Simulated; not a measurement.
# Mg2Cr: a trial structure relaxed, part 2 of 2

Where does Mg2Cr go from the start given, cadmium chloride type (R-3m, No. 166)?

DFT PBE, scalar-relativistic, plane waves, PAW. The steps go on from the part before.

**4. Full relaxation**

File input.yaml:

```yaml
crystal:
  lattice:
    - [1.5265754599, 0.8813687527, 7.3761018719]
    - [-1.5265754599, 0.8813687527, 7.3761018719]
    - [0.0, -1.7627375054, 7.3761018719]
  atoms:
    - { symbol: Mg, position: [0.7715112794, 0.7715112794, 0.7715112794] }
    - { symbol: Mg, position: [0.2284887206, 0.2284887206, 0.2284887206] }
    - { symbol: Cr, position: [0.0, 0.0, 0.0], spin: 3.73 }
basis:
  ecutwfc: 420
kpoints:
  mp_grid: { grid: [18, 18, 18] }
hamiltonian:
  xc: pbe
scf:
  occupations: { method: gaussian, width: 0.1 }
output:
  forces: true
  stress: true
  eigenvalues: true
  populations: true
magnetization:
  spin_polarized: true
relax:
  adjacent_minimum: "off"
  f_tol: 0.01
  max_steps: 80
  cell: { stress_tol: 0.05 }
```

Launch:

```sh
$ dft run input.yaml --threads 1 --pin off --max-ram 2560MiB --backend cpu --events-out ev --progress --plain --runs-dir out
```

The log of the run:

```text
Warning: RAYON_NUM_THREADS=1 ignored (pool sized by the plan → 1); use --threads N
basis.fft_grid_basis auto: the FFT boxes are laid along the combinations [[1, 0, -1], [0, 1, -1], [0, 0, 1]] of the cell's own vectors, 3.053, 3.053 and 7.584 Å long. The dense box has 24×24×54 points. Along the cell's own vectors, as sized, it would have 54×54×54, 5.06 times as many. Of the 12 symmetry operations that the crystal satisfies within crystal.symmetry.tolerance (time reversal apart; of a slab, those that keep its plane) the dense box along the cell's own vectors carries 12, and the one as laid loses 8 of those. basis.fft_grid_basis: typed keeps the cell's own vectors: state it where this run's energies or levels are differenced outside the engine with another run's, or held beside a run that keeps those vectors.
Engine: dft, aarch64-unknown-linux-gnu
Pseudopotentials: kind: paw
Pseudopotential: Mg, paw, valence charge 10, recommended cutoff 420 eV (normal), Mg.paw
Pseudopotential: Cr, paw, valence charge 14, recommended cutoff 420 eV (normal), Cr.paw
Functional definition: PBE
  parameter kappa = 0.804
  parameter beta = 0.06672455060314922
  exchange = pbe_x(kappa = kappa, mu = beta*pi^2/3)
  correlation = pbe_c(beta = beta)
Crystal: 3 atoms, lattice volume = 59.546 Å³
Basis set: ecut = 420 eV, 1159 PW (Γ), FFT grids on a1−a3, a2−a3, a3, exchange–correlation on 48×48×108 points (8 copies of the dense FFT grid, shifted against one another)
Bands: 23, of which v1, the nominal top of the filled ones, is band 17 counted from 1 (16 counted from 0)
Symmetry: 12 space group operations
Space group: R-3m (ITA 166), of the structure as read, at distance tolerance 3.9e-5 Å
Magnetic group: BNS 166.97 (UNI 1327), of the structure as read, at distance tolerance 3.9e-5 Å
k-points: 580 of 5832
Non-local potential: Mg, projectors of the file, l = 0: 3, l = 1: 2, l = 2: 1
Non-local potential: Cr, projectors of the file, l = 0: 3, l = 1: 2, l = 2: 3, l = 3: 1
PAW form: soft (Blöchl's): semilocal exchange-correlation on the pseudo side does not see the compensation charge
PAW one-centre angular grid: Mg, 110 points (default); XC on 64 Gauss nodes
PAW one-centre angular grid: Cr, 590 points (default); XC on 64 Gauss nodes
Initial density: superposition of atomic densities (chi_scale 0.1, normalization cell)
Starting moments: Σ|m| = 3.73 μB on 1 of 3 sites
Initial wavefunctions: pseudopotential atomic-orbital guess
Functional: x = pbe(κ = 0.804, μ = 0.2195149727645171), c = pbe(β = 0.06672455060314922)
SCF iter   1: F=—  HF=-7224.283348 eV  |F-HF|=—  |Δ(HF+E_count)|=         —  Δρ=4.13e-2 (↑4.13e-2 ↓2.26e-2)  dr2=2.73e0  dr2_m=7.20e-2  M=3.420 μB ∫|m|=3.516 μB  β_m=0.30  ethr=3.10e-3  ⟨swp⟩=5.1  Hψ=115886  notcnv=0
Mixer restart at iter 1: flushing history
preconditioner: auto → Kerker (q_TF=auto, 2.485 Å⁻¹)  [metal: Δε(μ)=0.000 eV  Ē_g=5.306 eV  σ=0.100 eV  W_gap=0.00  n_scr=16 (ndim 8)  ℏωp=15.2 eV  f_vac=0.000  D(μ)=2.62/eV (n_scr^D=30)]
spin=Collinear: Kerker preconditioning applied to the charge; magnetization (m = ρ↑ − ρ↓) channel mixes plain (no charge-response kernel on spin).
SCF iter   2: F=—  HF=-7224.111894 eV  |F-HF|=—  |Δ(HF+E_count)|=   1.71e-1  Δρ=1.60e-2 (↑1.60e-2 ↓1.52e-2)  dr2=9.95e-1  dr2_m=9.86e-3  M=3.460 μB ∫|m|=3.575 μB  β_m=0.41  ethr=3.10e-3  ⟨swp⟩=2.0  Hψ=44884  notcnv=1  defer=1087
SCF iter   3: F=—  HF=-7224.018297 eV  |F-HF|=—  |Δ(HF+E_count)|=   9.36e-2  Δρ=8.68e-3 (↑7.84e-3 ↓8.68e-3)  dr2=3.79e-1  dr2_m=9.80e-3  M=3.475 μB ∫|m|=3.616 μB  β_m=0.71  ethr=2.93e-3  ⟨swp⟩=2.0  Hψ=35676  notcnv=0  defer=1090
SCF iter   4: F=—  HF=-7223.957136 eV  |F-HF|=—  |Δ(HF+E_count)|=   6.12e-2  Δρ=5.32e-3 (↑5.32e-3 ↓1.16e-3)  dr2=3.41e-2  dr2_m=4.51e-3  M=3.517 μB ∫|m|=3.694 μB  β_m=0.85  ethr=1.11e-3  ⟨swp⟩=2.0  Hψ=40094  notcnv=0  defer=1079
SCF iter   5: F=—  HF=-7223.959116 eV  |F-HF|=—  |Δ(HF+E_count)|=         —  Δρ=3.23e-3 (↑3.12e-3 ↓3.23e-3)  dr2=2.05e-3  dr2_m=5.38e-3  M=3.630 μB ∫|m|=3.805 μB  β_m=0.85  ethr=1.00e-4  ⟨swp⟩=1.9  Hψ=35089  notcnv=0  defer=1065
Mixer restart at iter 5: flushing history
SCF iter   6: F=—  HF=-7223.958860 eV  |F-HF|=—  |Δ(HF+E_count)|=   2.56e-4  Δρ=9.76e-4 (↑3.61e-4 ↓9.76e-4)  dr2=2.96e-3  dr2_m=9.31e-5  M=3.633 μB ∫|m|=3.809 μB  β_m=0.92  ethr=6.04e-6  ⟨swp⟩=1.9  Hψ=32489  notcnv=0  defer=1060
SCF iter   7: F=—  HF=-7223.958967 eV  |F-HF|=—  |Δ(HF+E_count)|=   1.07e-4  Δρ=1.61e-3 (↑1.61e-3 ↓5.61e-4)  dr2=1.03e-3  dr2_m=5.51e-4  M=3.653 μB ∫|m|=3.830 μB  β_m=0.88  ethr=6.04e-6  ⟨swp⟩=2.0  Hψ=38987  notcnv=0  defer=1058
SCF iter   8: F=—  HF=-7223.958783 eV  |F-HF|=—  |Δ(HF+E_count)|=   1.84e-4  Δρ=4.39e-4 (↑4.39e-4 ↓2.08e-4)  dr2=1.19e-4  dr2_m=5.48e-5  M=3.643 μB ∫|m|=3.821 μB  β_m=0.85  ethr=3.03e-6  ⟨swp⟩=2.0  Hψ=40123  notcnv=0  defer=1058
SCF iter   9: F=—  HF=-7223.958762 eV  |F-HF|=—  |Δ(HF+E_count)|=   2.04e-5  Δρ=1.49e-4 (↑1.49e-4 ↓6.03e-5)  dr2=3.04e-5  dr2_m=1.16e-6  M=3.646 μB ∫|m|=3.824 μB  β_m=0.93  ethr=3.49e-7  ⟨swp⟩=1.7  Hψ=28823  notcnv=0  defer=1057
SCF iter  10: F=—  HF=-7223.958764 eV  |F-HF|=—  |Δ(HF+E_count)|=   1.68e-6  Δρ=1.59e-5 (↑1.59e-5 ↓1.20e-5)  dr2=1.47e-6  dr2_m=3.22e-8  M=3.645 μB ∫|m|=3.823 μB  β_m=0.96  ethr=8.94e-8  ⟨swp⟩=1.9  Hψ=30690  notcnv=0  defer=1057
SCF iter  11: F=—  HF=-7223.958764 eV  |F-HF|=—  |Δ(HF+E_count)|=   8.46e-8  Δρ=1.58e-5 (↑1.58e-5 ↓7.61e-6)  dr2=2.36e-7  dr2_m=6.53e-8  M=3.645 μB ∫|m|=3.823 μB  β_m=0.91  ethr=4.32e-9  ⟨swp⟩=1.2  Hψ=27224  notcnv=0  defer=1057
SCF iter  12: F=-7223.958764 eV  HF=-7223.958764 eV  |F-HF|=1.99e-8  |Δ(HF+E_count)|=   3.93e-8  Δρ=2.83e-6 (↑2.83e-6 ↓2.41e-6)  dr2=2.40e-8  dr2_m=1.55e-10  M=3.645 μB ∫|m|=3.823 μB  ethr=2.94e-10  ⟨swp⟩=5.2  Hψ=96343  notcnv=0
SCF 1 converged in 12 iterations: F = -7223.958764 eV  dr2 = 2.40e-8
relax step   1: F+E_penalty+E_count = -7223.95876379 eV  Δ(F+E_penalty+E_count) = +0.000e0 eV  max|allowed force component| = 8.510e-2 eV/Å  Δτ_max = 0.0000 Å  P = +0.338 GPa  Ω = 59.546 Å³  (12 SCF iters, dr2 threshold 1.00e-7 eV, accepted)
Crystal: 3 atoms, lattice volume = 59.727 Å³
Initial density: handed on by an earlier stage of this run
Starting moments: Σ|m| = 3.73 μB on 1 of 3 sites; this step starts from the density that it was given
Initial wavefunctions: those handed on with the density
iter 1 solved again at ethr=1.38e-5 eV; its pass at ethr=3.10e-3 eV (dr2=4.68e-3 eV) is discarded
SCF iter   1: F=—  HF=-7223.962756 eV  |F-HF|=—  |Δ(HF+E_count)|=         —  Δρ=3.20e-3 (↑3.20e-3 ↓2.29e-3)  dr2=5.17e-3  dr2_m=3.91e-3  M=3.716 μB ∫|m|=3.892 μB  β_m=0.65  ethr=1.38e-5  ⟨swp⟩=2.1  Hψ=134949  notcnv=0
preconditioner: auto → none  [metal: Δε(μ)=0.001 eV  Ē_g=5.128 eV  σ=0.100 eV  W_gap=0.00  n_scr=4 (ndim 8)  ℏωp=15.2 eV  f_vac=0.000  D(μ)=2.46/eV (n_scr^D=24)]
SCF iter   2: F=—  HF=-7223.965134 eV  |F-HF|=—  |Δ(HF+E_count)|=   2.38e-3  Δρ=1.32e-3 (↑1.14e-3 ↓1.32e-3)  dr2=2.54e-2  dr2_m=3.14e-4  M=3.667 μB ∫|m|=3.846 μB  β_m=0.27  ethr=1.38e-5  ⟨swp⟩=2.9  Hψ=47369  notcnv=0
SCF iter   3: F=—  HF=-7223.961005 eV  |F-HF|=—  |Δ(HF+E_count)|=   4.13e-3  Δρ=8.06e-4 (↑7.34e-4 ↓8.06e-4)  dr2=3.22e-5  dr2_m=3.09e-4  M=3.698 μB ∫|m|=3.875 μB  β_m=0.35  ethr=1.38e-5  ⟨swp⟩=1.9  Hψ=30385  notcnv=0
SCF iter   4: F=—  HF=-7223.961031 eV  |F-HF|=—  |Δ(HF+E_count)|=   2.61e-5  Δρ=4.80e-4 (↑4.42e-4 ↓4.80e-4)  dr2=2.83e-5  dr2_m=1.14e-4  M=3.703 μB ∫|m|=3.880 μB  β_m=0.45  ethr=9.46e-8  ⟨swp⟩=2.0  Hψ=44448  notcnv=0
SCF iter   5: F=—  HF=-7223.961046 eV  |F-HF|=—  |Δ(HF+E_count)|=   1.51e-5  Δρ=5.15e-5 (↑5.15e-5 ↓3.06e-5)  dr2=7.24e-7  dr2_m=5.97e-7  M=3.705 μB ∫|m|=3.882 μB  β_m=0.56  ethr=8.32e-8  ⟨swp⟩=2.0  Hψ=38376  notcnv=0
SCF iter   6: F=—  HF=-7223.961047 eV  |F-HF|=—  |Δ(HF+E_count)|=   8.66e-7  Δρ=2.44e-5 (↑1.94e-5 ↓2.44e-5)  dr2=2.12e-6  dr2_m=8.39e-8  M=3.705 μB ∫|m|=3.882 μB  β_m=0.71  ethr=2.13e-9  ⟨swp⟩=2.0  Hψ=44504  notcnv=0
SCF iter   7: F=—  HF=-7223.961049 eV  |F-HF|=—  |Δ(HF+E_count)|=   1.71e-6  Δρ=5.36e-6 (↑5.36e-6 ↓4.17e-6)  dr2=8.11e-8  dr2_m=5.23e-9  M=3.706 μB ∫|m|=3.883 μB  β_m=0.80  ethr=2.13e-9  ⟨swp⟩=2.0  Hψ=39473  notcnv=0
SCF iter   8: F=—  HF=-7223.961049 eV  |F-HF|=—  |Δ(HF+E_count)|=   1.64e-7  Δρ=4.44e-6 (↑4.44e-6 ↓1.01e-6)  dr2=2.16e-8  dr2_m=2.96e-9  M=3.706 μB ∫|m|=3.883 μB  β_m=0.90  ethr=2.38e-10  ⟨swp⟩=2.0  Hψ=32682  notcnv=0
SCF iter   9: F=-7223.961049 eV  HF=-7223.961049 eV  |F-HF|=8.52e-8  |Δ(HF+E_count)|=   4.10e-8  Δρ=7.94e-6 (↑7.94e-6 ↓1.25e-6)  dr2=9.09e-8  dr2_m=6.93e-9  M=3.705 μB ∫|m|=3.882 μB  ethr=6.34e-11  ⟨swp⟩=1.2  Hψ=71475  notcnv=0
SCF 2 converged in 9 iterations: F = -7223.961049 eV  dr2 = 9.09e-8
relax step   2: F+E_penalty+E_count = -7223.96104877 eV  Δ(F+E_penalty+E_count) = -2.285e-3 eV  max|allowed force component| = 3.443e-2 eV/Å  Δτ_max = 0.0275 Å  P = +0.219 GPa  Ω = 59.727 Å³  energy of the carried Pulay correction = -1.345e-5 eV  (9 SCF iters, dr2 threshold 3.00e-7 eV, accepted)
Crystal: 3 atoms, lattice volume = 60.004 Å³
Basis set: ecut = 420 eV, 1177 PW (Γ), FFT grids on a1−a3, a2−a3, a3, exchange–correlation on 48×48×108 points (8 copies of the dense FFT grid, shifted against one another)
iter 1 solved again at ethr=9.14e-7 eV; its pass at ethr=3.10e-3 eV (dr2=3.11e-4 eV) is discarded
SCF iter   1: F=—  HF=-7223.961574 eV  |F-HF|=—  |Δ(HF+E_count)|=         —  Δρ=5.33e-4 (↑5.33e-4 ↓2.14e-4)  dr2=2.88e-4  dr2_m=6.94e-5  M=3.712 μB ∫|m|=3.890 μB  β_m=0.65  ethr=9.14e-7  ⟨swp⟩=2.8  Hψ=132702  notcnv=0
preconditioner: auto → none  [metal: Δε(μ)=0.001 eV  Ē_g=5.128 eV  σ=0.100 eV  W_gap=0.00  n_scr=4 (ndim 8)  ℏωp=15.2 eV  f_vac=0.000  D(μ)=2.47/eV (n_scr^D=24)]
SCF iter   2: F=—  HF=-7223.961711 eV  |F-HF|=—  |Δ(HF+E_count)|=   1.37e-4  Δρ=4.22e-4 (↑2.91e-4 ↓4.22e-4)  dr2=1.48e-3  dr2_m=6.51e-6  M=3.716 μB ∫|m|=3.893 μB  β_m=0.25  ethr=8.48e-7  ⟨swp⟩=2.0  Hψ=39982  notcnv=0  recentre
SCF iter   3: F=—  HF=-7223.961543 eV  |F-HF|=—  |Δ(HF+E_count)|=   1.68e-4  Δρ=2.26e-4 (↑2.26e-4 ↓1.65e-4)  dr2=1.63e-5  dr2_m=1.97e-5  M=3.713 μB ∫|m|=3.890 μB  β_m=0.38  ethr=8.48e-7  ⟨swp⟩=2.3  Hψ=35527  notcnv=0
SCF iter   4: F=—  HF=-7223.961540 eV  |F-HF|=—  |Δ(HF+E_count)|=   3.30e-6  Δρ=3.90e-5 (↑3.62e-5 ↓3.90e-5)  dr2=5.14e-7  dr2_m=7.32e-7  M=3.713 μB ∫|m|=3.890 μB  β_m=0.40  ethr=4.80e-8  ⟨swp⟩=1.9  Hψ=30338  notcnv=0
SCF iter   5: F=—  HF=-7223.961540 eV  |F-HF|=—  |Δ(HF+E_count)|=   1.99e-7  Δρ=7.11e-6 (↑5.39e-6 ↓7.11e-6)  dr2=4.58e-8  dr2_m=1.45e-8  M=3.713 μB ∫|m|=3.890 μB  β_m=0.61  ethr=1.51e-9  ⟨swp⟩=2.2  Hψ=32409  notcnv=0
SCF iter   6: F=—  HF=-7223.961540 eV  |F-HF|=—  |Δ(HF+E_count)|=   1.56e-7  Δρ=1.85e-6 (↑1.85e-6 ↓1.52e-6)  dr2=1.52e-9  dr2_m=1.34e-9  M=3.713 μB ∫|m|=3.890 μB  β_m=0.68  ethr=1.35e-10  ⟨swp⟩=2.1  Hψ=37682  notcnv=0
SCF iter   7: F=-7223.961540 eV  HF=-7223.961540 eV  |F-HF|=1.10e-7  |Δ(HF+E_count)|=   3.46e-8  Δρ=9.47e-6 (↑9.47e-6 ↓1.21e-6)  dr2=1.19e-7  dr2_m=1.06e-8  M=3.713 μB ∫|m|=3.890 μB  ethr=4.47e-12  ⟨swp⟩=1.0  Hψ=75901  notcnv=0
SCF 3 converged in 7 iterations: F = -7223.961540 eV  dr2 = 1.19e-7
relax step   3: F+E_penalty+E_count = -7223.96154024 eV  Δ(F+E_penalty+E_count) = -4.915e-4 eV  max|allowed force component| = 9.001e-5 eV/Å  Δτ_max = 0.0078 Å  P = +0.058 GPa  Ω = 60.004 Å³  energy of the carried Pulay correction = -3.392e-5 eV  (7 SCF iters, dr2 threshold 1.79e-7 eV, accepted)
[... 13 lines left out ...]
relax step   4: F+E_penalty+E_count = -7223.96155150 eV  Δ(F+E_penalty+E_count) = -1.126e-5 eV  max|allowed force component| = 4.234e-4 eV/Å  Δτ_max = 0.0000 Å  P = -0.001 GPa  Ω = 60.106 Å³  energy of the carried Pulay correction = -4.146e-5 eV  (9 SCF iters, dr2 threshold 9.64e-9 eV, accepted)
Initial wavefunctions: pseudopotential atomic-orbital guess (no wavefunctions were taken with the density)
iter 1 solved again at ethr=1.89e-9 eV; its pass at ethr=3.10e-3 eV (dr2=6.43e-7 eV) is discarded
SCF iter   1: F=—  HF=-7223.961468 eV  |F-HF|=—  |Δ(HF+E_count)|=         —  Δρ=1.12e-4 (↑1.12e-4 ↓5.68e-5)  dr2=3.80e-7  dr2_m=4.59e-7  M=3.720 μB ∫|m|=3.897 μB  β_m=0.65  ethr=1.89e-9  ⟨swp⟩=3.4  Hψ=202166  notcnv=0
SCF iter   2: F=—  HF=-7223.961576 eV  |F-HF|=—  |Δ(HF+E_count)|=   1.08e-4  Δρ=3.96e-5 (↑3.96e-5 ↓2.00e-5)  dr2=1.26e-7  dr2_m=5.81e-8  M=3.720 μB ∫|m|=3.897 μB  β_m=0.60  ethr=1.12e-9  ⟨swp⟩=2.1  Hψ=31460  notcnv=0
SCF iter   3: F=—  HF=-7223.961590 eV  |F-HF|=—  |Δ(HF+E_count)|=   1.39e-5  Δρ=1.35e-5 (↑1.35e-5 ↓8.72e-6)  dr2=4.94e-7  dr2_m=6.14e-9  M=3.720 μB ∫|m|=3.897 μB  β_m=0.44  ethr=3.71e-10  ⟨swp⟩=2.0  Hψ=44035  notcnv=0  recentre
SCF iter   4: F=—  HF=-7223.961591 eV  |F-HF|=—  |Δ(HF+E_count)|=   1.20e-6  Δρ=1.45e-6 (↑1.45e-6 ↓1.06e-6)  dr2=6.45e-9  dr2_m=1.60e-10  M=3.720 μB ∫|m|=3.897 μB  β_m=0.38  ethr=3.71e-10  ⟨swp⟩=1.9  Hψ=31237  notcnv=0
SCF iter   5: F=—  HF=-7223.961591 eV  |F-HF|=—  |Δ(HF+E_count)|=   1.48e-8  Δρ=1.11e-6 (↑1.11e-6 ↓6.77e-7)  dr2=2.56e-10  dr2_m=3.90e-10  M=3.720 μB ∫|m|=3.897 μB  β_m=0.56  ethr=1.90e-11  ⟨swp⟩=1.7  Hψ=28659  notcnv=0
SCF iter   6: F=—  HF=-7223.961591 eV  |F-HF|=—  |Δ(HF+E_count)|=   1.30e-7  Δρ=5.48e-7 (↑5.48e-7 ↓2.40e-7)  dr2=8.07e-11  dr2_m=7.95e-11  M=3.720 μB ∫|m|=3.897 μB  β_m=0.67  ethr=1.00e-12  ⟨swp⟩=2.5  Hψ=37916  notcnv=0
SCF iter   7: F=—  HF=-7223.961591 eV  |F-HF|=—  |Δ(HF+E_count)|=  1.35e-10  Δρ=1.44e-7 (↑1.44e-7 ↓5.55e-8)  dr2=1.16e-11  dr2_m=4.74e-12  M=3.720 μB ∫|m|=3.897 μB  β_m=0.81  ethr=1.00e-12  ⟨swp⟩=1.9  Hψ=30600  notcnv=0
SCF iter   8: F=—  HF=-7223.961591 eV  |F-HF|=—  |Δ(HF+E_count)|=  3.46e-11  Δρ=5.69e-8 (↑5.69e-8 ↓2.56e-8)  dr2=1.29e-12  dr2_m=8.11e-13  M=3.720 μB ∫|m|=3.897 μB  β_m=0.88  ethr=1.00e-12  ⟨swp⟩=1.1  Hψ=26928  notcnv=0
SCF iter   9: F=-7223.961591 eV  HF=-7223.961591 eV  |F-HF|=1.82e-12  |Δ(HF+E_count)|=  1.82e-12  Δρ=4.12e-8 (↑4.12e-8 ↓7.40e-9)  dr2=1.76e-12  dr2_m=2.50e-13  M=3.720 μB ∫|m|=3.897 μB  ethr=1.00e-12  ⟨swp⟩=3.8  Hψ=87813  notcnv=0
SCF 5 converged in 9 iterations: F = -7223.961591 eV  dr2 = 1.76e-12
relax step   5: F+E_penalty+E_count = -7223.96159136 eV  Δ(F+E_penalty+E_count) = -3.986e-5 eV  max|allowed force component| = 4.298e-4 eV/Å  Δτ_max = 0.0000 Å  P = -0.000 GPa  Ω = 60.106 Å³  stress off target by 4.81e-3 GPa  SCF on the basis re-selected at this cell (its energy is not comparable with the rows above)  (9 SCF iters)
basis re-selected at this cell: Δ(F+E_penalty+E_count) = -3.986e-5 eV, ΔP = +0.001 GPa vs the last step (what re-selecting the basis moved, of the pressure what is left beyond the Pulay correction that the steps carried, after the strain that the cell walked since its last selection, with what the two solves' SCF thresholds leave and, on support functions, any second-order correction that the steps lacked; it is no measure of the basis error at this ecutwfc). This SCF's stress stands 4.81e-3 GPa from its target on what of the cell is left free (relax.cell.stress_tol is 5.00e-2 GPa) and its largest allowed force component is 4.30e-4 eV/Å (relax.f_tol is 1.00e-2 eV/Å): within both
SCF converged after 9 iterations
Magnetization: 3.7200 μB (18.8600 up, 15.1400 down)
Absolute magnetization: 3.8977 μB (∫|ρ↑−ρ↓|, with the PAW one-centre terms)
Spin contamination: 0.1663 ħ² per cell (⟨S²⟩ above its minimum at these occupations)
Per-site moments (μB) at R_I (Å): [(-0.01736250128509901, 1.2089948092998664), (-0.017362501285099616, 1.2089948092998675), (3.4632973965507734, 1.2089948092998664)]
Free energy (F): -7223.961591 eV
Harris-Foulkes:  -7223.961591 eV  (|F-HF|=1.82e-12)
Internal energy: -7223.949212 eV  (E = F + TS)
E sigma→0 (E₀):  -7223.955402 eV
Entropy (-TS):   -0.012380 eV (-4.127 meV/atom)
Fermi energy:    7.835552 eV
--- Per-component energies (eV) ---
  E_band       = -960.090084
  E_kinetic    = 490.289291
  E_local      = -5024.685569  (includes V_loc(G=0)·N_el)
  E_nonlocal   = 275.776381
  E_hartree    = 1923.857185
  E_xc         = -194.395500
  E_vxc        = -248.548505  (∫ρ·V_xc dr)
  E_paw        = -1783.645044  (= ΣΔE_a)
  E_vpaw       = -300.636345  (= ΣTr[D̂ρ^β])
  E_aug_tail   = 0.000367  (compensation charges beyond the density's cutoff)
  E_ewald      = -2911.146323
  E_smearing   = -0.012380  (= −TS)
  E_closure    = -0.000000  (closes the sum)
  Σ components = -7223.961591   (vs F -7223.961591, Δ=0.00e0)
--- Forces (eV/Å), atoms counted from 1 ---
  atom   1  Mg     0.00000000     0.00000000    -0.00042980
  atom   2  Mg    -0.00000000    -0.00000000     0.00042980
  atom   3  Cr     0.00000000     0.00000000    -0.00000000
  max |Σ_I F_I| component: 3.47e-18 eV/Å
--- Stress (GPa, compression-positive) ---
        0.002257      -0.000000      -0.000000
       -0.000000       0.002257      -0.000000
       -0.000000      -0.000000      -0.004810
  P = ⅓ Tr σ = -0.0001 GPa (-0.001 kbar)
--- Band table (eV; the first three rows and the last of 1160) ---
  k-point 0 ↑: bands = ["-67.7459", "-67.7446", "-64.7227", "-36.0711", "-36.0406", "-36.0406", "-34.4920", "-34.4876", "-34.4876", "-34.4857", "-34.4857", "-34.4752", "0.7339", "3.4316", "3.4831", "6.1629", "6.6481", "6.6481", "7.3111", "7.3111", "11.4462", "13.3191", "20.2090"]
  k-point 1 ↑: bands = ["-67.7458", "-67.7445", "-64.7223", "-36.0707", "-36.0436", "-36.0414", "-34.4918", "-34.4887", "-34.4879", "-34.4868", "-34.4859", "-34.4752", "0.8027", "3.4251", "3.6090", "6.1861", "6.6192", "6.6813", "7.2866", "7.3023", "11.5184", "13.3725", "19.0735"]
  k-point 2 ↑: bands = ["-67.7455", "-67.7443", "-64.7214", "-36.0695", "-36.0524", "-36.0435", "-34.4921", "-34.4918", "-34.4892", "-34.4887", "-34.4867", "-34.4751", "1.0081", "3.5158", "3.8709", "6.2516", "6.5402", "6.7783", "7.2261", "7.2770", "11.7186", "13.5345", "17.3273"]
  k-point 579 ↓: bands = ["-67.7538", "-67.7525", "-61.2863", "-34.5022", "-34.4966", "-34.4966", "-34.4947", "-34.4947", "-34.4857", "-32.6771", "-32.6771", "-32.6104", "1.4925", "1.9984", "6.7386", "6.9272", "9.5657", "9.5657", "10.5385", "10.5457", "10.5457", "17.0953", "19.7955"]
--- Relaxed structure (4 steps of the walk, 4 accepted, 1 SCFs on fresh bases) ---
  F+E_penalty+E_count = -7223.96159136 eV   max|allowed force component| = 4.298e-4 eV/Å   (the final SCF, on the basis selected at the relaxed cell)
  cell:  # Å, volume = 60.1061 Å³
    - [1.5357951912437848, 0.8866917670847321, 7.356330118753112]
    - [-1.5357951912437848, 0.8866917670847321, 7.356330118753112]
    - [3.459411980897522e-34, -1.7733835341694641, 7.356330118753112]
  atoms:
    - { symbol: Mg, position: [0.7724036831983216, 0.7724036831983216, 0.7724036831983216] }
    - { symbol: Mg, position: [0.22759631680167822, 0.22759631680167822, 0.22759631680167822] }
    - { symbol: Cr, position: [1.0452515772354012e-19, 1.0452515772354024e-19, 1.0452515772354018e-19] }
--- Löwdin populations: 3 sites ---
  site symbol       q [e]    m [muB]
     0     Mg      9.3280    -0.0348
     1     Mg      9.3280    -0.0348
     2     Cr     14.3312     3.8198
  spilling = 0.029788 (of n_electrons = 34.000000)
```

It took 13 min on 1 thread of Arm Neoverse N1, shared host; peak memory 1.2 GiB.

Step by step:

```
step  energy from step 1 (eV/cell)  largest force component (eV/Å)  pressure (GPa)  volume (Å³)
   1                        0.0000                          0.0851            0.34        59.55
   2                       -0.0023                          0.0344            0.22        59.73
   3                       -0.0028                          0.0001            0.06        60.00
   4                       -0.0028                          0.0004            0.00        60.11
   5                       -0.0028                          0.0004            0.00        60.11
```

Step 1 is the start. Step 5 repeats the geometry before it on a plane-wave basis chosen anew for that cell, so its energy need not be comparable with the rows above.

Lengths and angles in the start's conventional setting:

|  | before | after | change |
| --- | --- | --- | --- |
| a (Å) | 3.053 | 3.072 | +0.6 % |
| b (Å) | 3.053 | 3.072 | +0.6 % |
| c (Å) | 22.128 | 22.069 | -0.3 % |
| volume (Å³/atom) | 19.85 | 20.04 | +0.9 % |
| shortest distance (Å) | 2.914 | 2.931 | +0.6 % |
| space group (0.01 Å) | R-3m | R-3m | same |

The run keeps the 12 symmetry operations of the start, so it could not have lowered the symmetry.

Site by site:

```tsv
atom	moment in the atom's sphere (μB)	Löwdin electrons
Mg1	-0.02	9.33
Mg2	-0.02	9.33
Cr3	3.46	14.33
```

The Löwdin counts miss 1.01 of the 34 electrons, which the atomic orbitals do not span, so they are no charges.

**5. Results**

What follows sums up all 2 parts. Changes of volume or cell count from the first structure of part 1.

Formation energies count from the elements, computed with the same settings in runs not shown here.

```
                          quantity                                                                        value
               cell (conventional)  a = 3.072 Å, b = 3.072 Å, c = 22.069 Å, α = 90.00°, β = 90.00°, γ = 120.00°
                       space group                                                               R-3m (No. 166)
                            volume                                                                20.04 Å³/atom
                   gap on the mesh                                                                 none (metal)
formation energy from the elements                                                               +0.466 eV/atom
                    largest moment                                                                      3.46 μB
```

The space group stayed R-3m, and from the first guess the volume went from 16.91 to 20.04 Å³/atom. The formation energy of +0.47 eV/atom is positive, so the elements lie lower than this structure; another structure of the compound can lie lower.
